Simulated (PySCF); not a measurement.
# HF/3-21G run of C2H3I (vinyl iodide)

What is the energy change on altering one bond length of C2H3I (vinyl iodide) at HF/3-21G? 

The results are computed with PySCF 2.14.0.

4 further runs of the same task are left out: 4 set aside as unsound or not needed. Runs told in other sessions of the task aren't counted.

## 1. The system as given

C2H3I has 6 atoms, charge 0, and is taken as a singlet. As SMILES, `C=CI`. The shape is that of a GFN2-xTB optimisation.

Bond lengths: C1–C2 1.314 Å, C2–I3 2.108 Å, C1–H4 1.077 Å, C1–H5 1.078 Å, C2–H6 1.077 Å. Angles: C1–C2–I3 123.3°, C1–C2–H6 124.0°, I3–C2–H6 112.7°, C2–C1–H4 122.8°, C2–C1–H5 120.5°, H4–C1–H5 116.7°.

## 2. The energy at HF/3-21G

The input, run.py:

```python
# C=CI
from pyscf import gto

molecule = gto.Mole()
molecule.atom = '''
C   -0.623630   0.074510  -0.453950
C    0.367050   0.159830   0.405510
I    1.855940  -1.318090   0.606980
H   -0.746580  -0.761190  -1.121300
H   -1.360720   0.858360  -0.517770
H    0.507930   0.986570   1.080530
'''
molecule.verbose = 4
molecule.max_memory = 1860
molecule.charge = 0
molecule.basis = '3-21g'
molecule.build()

myscf = molecule.RHF()
myscf.conv_tol = 1e-10
myscf.kernel()
if not myscf.converged:
    myscf = myscf.newton().run(myscf.mo_coeff, myscf.mo_occ)

energy = myscf.e_tot
print('E = %.10f Eh' % energy)
```

Run with:

```bash
$ OMP_NUM_THREADS=1 python run.py
```

The log of the run:

```text
PySCF version 2.14.0

[INPUT] num. atoms = 6
[INPUT] num. electrons = 68
[INPUT] charge = 0
[INPUT] spin (= nelec alpha-beta = 2S) = 0
[INPUT] symmetry False subgroup None
[INPUT] Mole.unit = angstrom
[INPUT] Symbol           X                Y                Z      unit          X                Y                Z       unit  Magmom
[INPUT]  1 C     -0.623630000000   0.074510000000  -0.453950000000 AA   -1.178489903063   0.140803493541  -0.857841174246 Bohr   0.0
[INPUT]  2 C      0.367050000000   0.159830000000   0.405510000000 AA    0.693623974022   0.302034926489   0.766302840772 Bohr   0.0
[INPUT]  3 I      1.855940000000  -1.318090000000   0.606980000000 AA    3.507218303625  -2.490829107528   1.147025963089 Bohr   0.0
[INPUT]  4 H     -0.746580000000  -0.761190000000  -1.121300000000 AA   -1.410831730078  -1.438440628758  -2.118949903475 Bohr   0.0
[INPUT]  5 H     -1.360720000000   0.858360000000  -0.517770000000 AA   -2.571388132218   1.622065316282  -0.978443495516 Bohr   0.0
[INPUT]  6 H      0.507930000000   0.986570000000   1.080530000000 AA    0.959848590450   1.864347102712   2.041905769376 Bohr   0.0

nuclear repulsion = 189.957775848548
number of shells = 29
number of NR pGTOs = 120
number of NR cGTOs = 55
basis = 3-21g
ecp = {}

******** <class 'pyscf.scf.hf.RHF'> ********
method = RHF
initial guess = minao
damping factor = 0
level_shift factor = 0
DIIS = <class 'pyscf.scf.diis.CDIIS'>
diis_start_cycle = 1
diis_space = 8
diis_damp = 0
SCF conv_tol = 1e-10
SCF conv_tol_grad = None
SCF max_cycles = 50
direct_scf = True
direct_scf_tol = 1e-13
Set gradient conv threshold to 1e-05
Initial guess from minao.
init E= -6946.87602645902
  HOMO = -0.275562493736349  LUMO = 0.0107542119642221  gap/eV = 7.79107
cycle= 1 E= -6964.27953788412  delta_E= -17.4  |g|= 0.345  |ddm|= 2.48
  HOMO = -0.326933417305872  LUMO = 0.100292805929557  gap/eV = 11.62542
cycle= 2 E= -6964.31799090747  delta_E= -0.0385  |g|= 0.176  |ddm|= 0.836
  HOMO = -0.336245885187967  LUMO = 0.126460364754396  gap/eV = 12.59088
cycle= 3 E= -6964.32587407118  delta_E= -0.00788  |g|= 0.0347  |ddm|= 0.256
  HOMO = -0.340494456341532  LUMO = 0.122710886814794  gap/eV = 12.60446
cycle= 4 E= -6964.32656488959  delta_E= -0.000691  |g|= 0.0133  |ddm|= 0.103
  HOMO = -0.33958263847454  LUMO = 0.124721100203935  gap/eV = 12.63435
cycle= 5 E= -6964.32663355168  delta_E= -6.87e-05  |g|= 0.00348  |ddm|= 0.0251
  HOMO = -0.339381967137544  LUMO = 0.124861898327834  gap/eV = 12.63272
cycle= 6 E= -6964.32664330484  delta_E= -9.75e-06  |g|= 0.00106  |ddm|= 0.0124
  HOMO = -0.339613178593137  LUMO = 0.124698898541292  gap/eV = 12.63458
cycle= 7 E= -6964.32664409399  delta_E= -7.89e-07  |g|= 0.000177  |ddm|= 0.0037
  HOMO = -0.339588936113005  LUMO = 0.124742051654804  gap/eV = 12.63509
cycle= 8 E= -6964.3266441144  delta_E= -2.04e-08  |g|= 2.12e-05  |ddm|= 0.000611
  HOMO = -0.339593016208742  LUMO = 0.124735958721545  gap/eV = 12.63503
cycle= 9 E= -6964.32664411464  delta_E= -2.42e-10  |g|= 5.11e-06  |ddm|= 6.09e-05
  HOMO = -0.33959288361778  LUMO = 0.124736624890063  gap/eV = 12.63505
cycle= 10 E= -6964.32664411465  delta_E= -1.64e-11  |g|= 1.37e-06  |ddm|= 1.72e-05
  HOMO = -0.339592755980531  LUMO = 0.124736817230807  gap/eV = 12.63505
Extra cycle  E= -6964.3266441147  delta_E= -4.82e-11  |g|= 6.3e-07  |ddm|= 3.84e-06
converged SCF energy = -6964.3266441147
E = -6964.3266441147 Eh
```

Wall time 1.1 s (1 thread of Arm Neoverse V1, shared host); peak memory 0.12 GiB.

## 3. The distorted shape at the same level

The input, geometry.xyz:

```xyz
6

C     -1.814719     1.256824    -0.615123
C     -0.824039     1.342144     0.244337
I      1.855940    -1.318090     0.606980
H     -1.937669     0.421124    -1.282473
H     -2.551809     2.040674    -0.678943
H     -0.683159     2.168884     0.919357
```

The input, run.py:

```python
from pyscf import gto

molecule = gto.M(
    atom='geometry.xyz',
    max_memory=1860,
    verbose=3,
    spin=0,
    charge=0,
    basis='3-21g',
)

mf = molecule.RHF()
mf.conv_tol = 1e-10
mf.kernel()
if not mf.converged:
    mf = mf.newton().run(mf.mo_coeff, mf.mo_occ)

etot = mf.e_tot
print('E = %.10f Eh' % etot)
```

Run with:

```bash
$ OMP_NUM_THREADS=1 python run.py
```

The log of the run:

```text
converged SCF energy = -6964.1642998152
E = -6964.1642998152 Eh
```

It took 1 s on 1 thread of Arm Neoverse V1, shared host; peak memory 0.12 GiB.

## 4. What came out

Level: HF/3-21G.

| quantity | value |
| --- | --- |
| first shape: total energy | -6964.32664 Eh |
| first shape: dipole moment | 1.61 D |
| first shape: HOMO energy | -9.24 eV |
| first shape: LUMO energy | 3.39 eV |
| first shape: HOMO–LUMO gap | 12.64 eV |
| distorted shape: total energy | -6964.16430 Eh |
| distorted shape: dipole moment | 7.84 D |
| distorted shape: HOMO energy | -8.19 eV |
| distorted shape: LUMO energy | -2.41 eV |
| distorted shape: HOMO–LUMO gap | 5.78 eV |
| energy change with the C2–I3 bond stretched from 2.108 to 3.794 Å | 4.418 eV |

One bond (distorted shape) is far stretched, which a spin-restricted single reference describes badly; a broken-symmetry solution may lie lower. With the C2–I3 bond stretched from 2.108 to 3.794 Å the energy rises by 4.42 eV (426 kJ/mol). The first shape isn't relaxed at this level, so the change isn't measured from a minimum. A restricted reference can't describe the breaking bond well at this length. Relativity is left out (first shape) although the molecule holds a heavy atom. Relativity is left out (distorted shape) although the molecule holds a heavy atom.
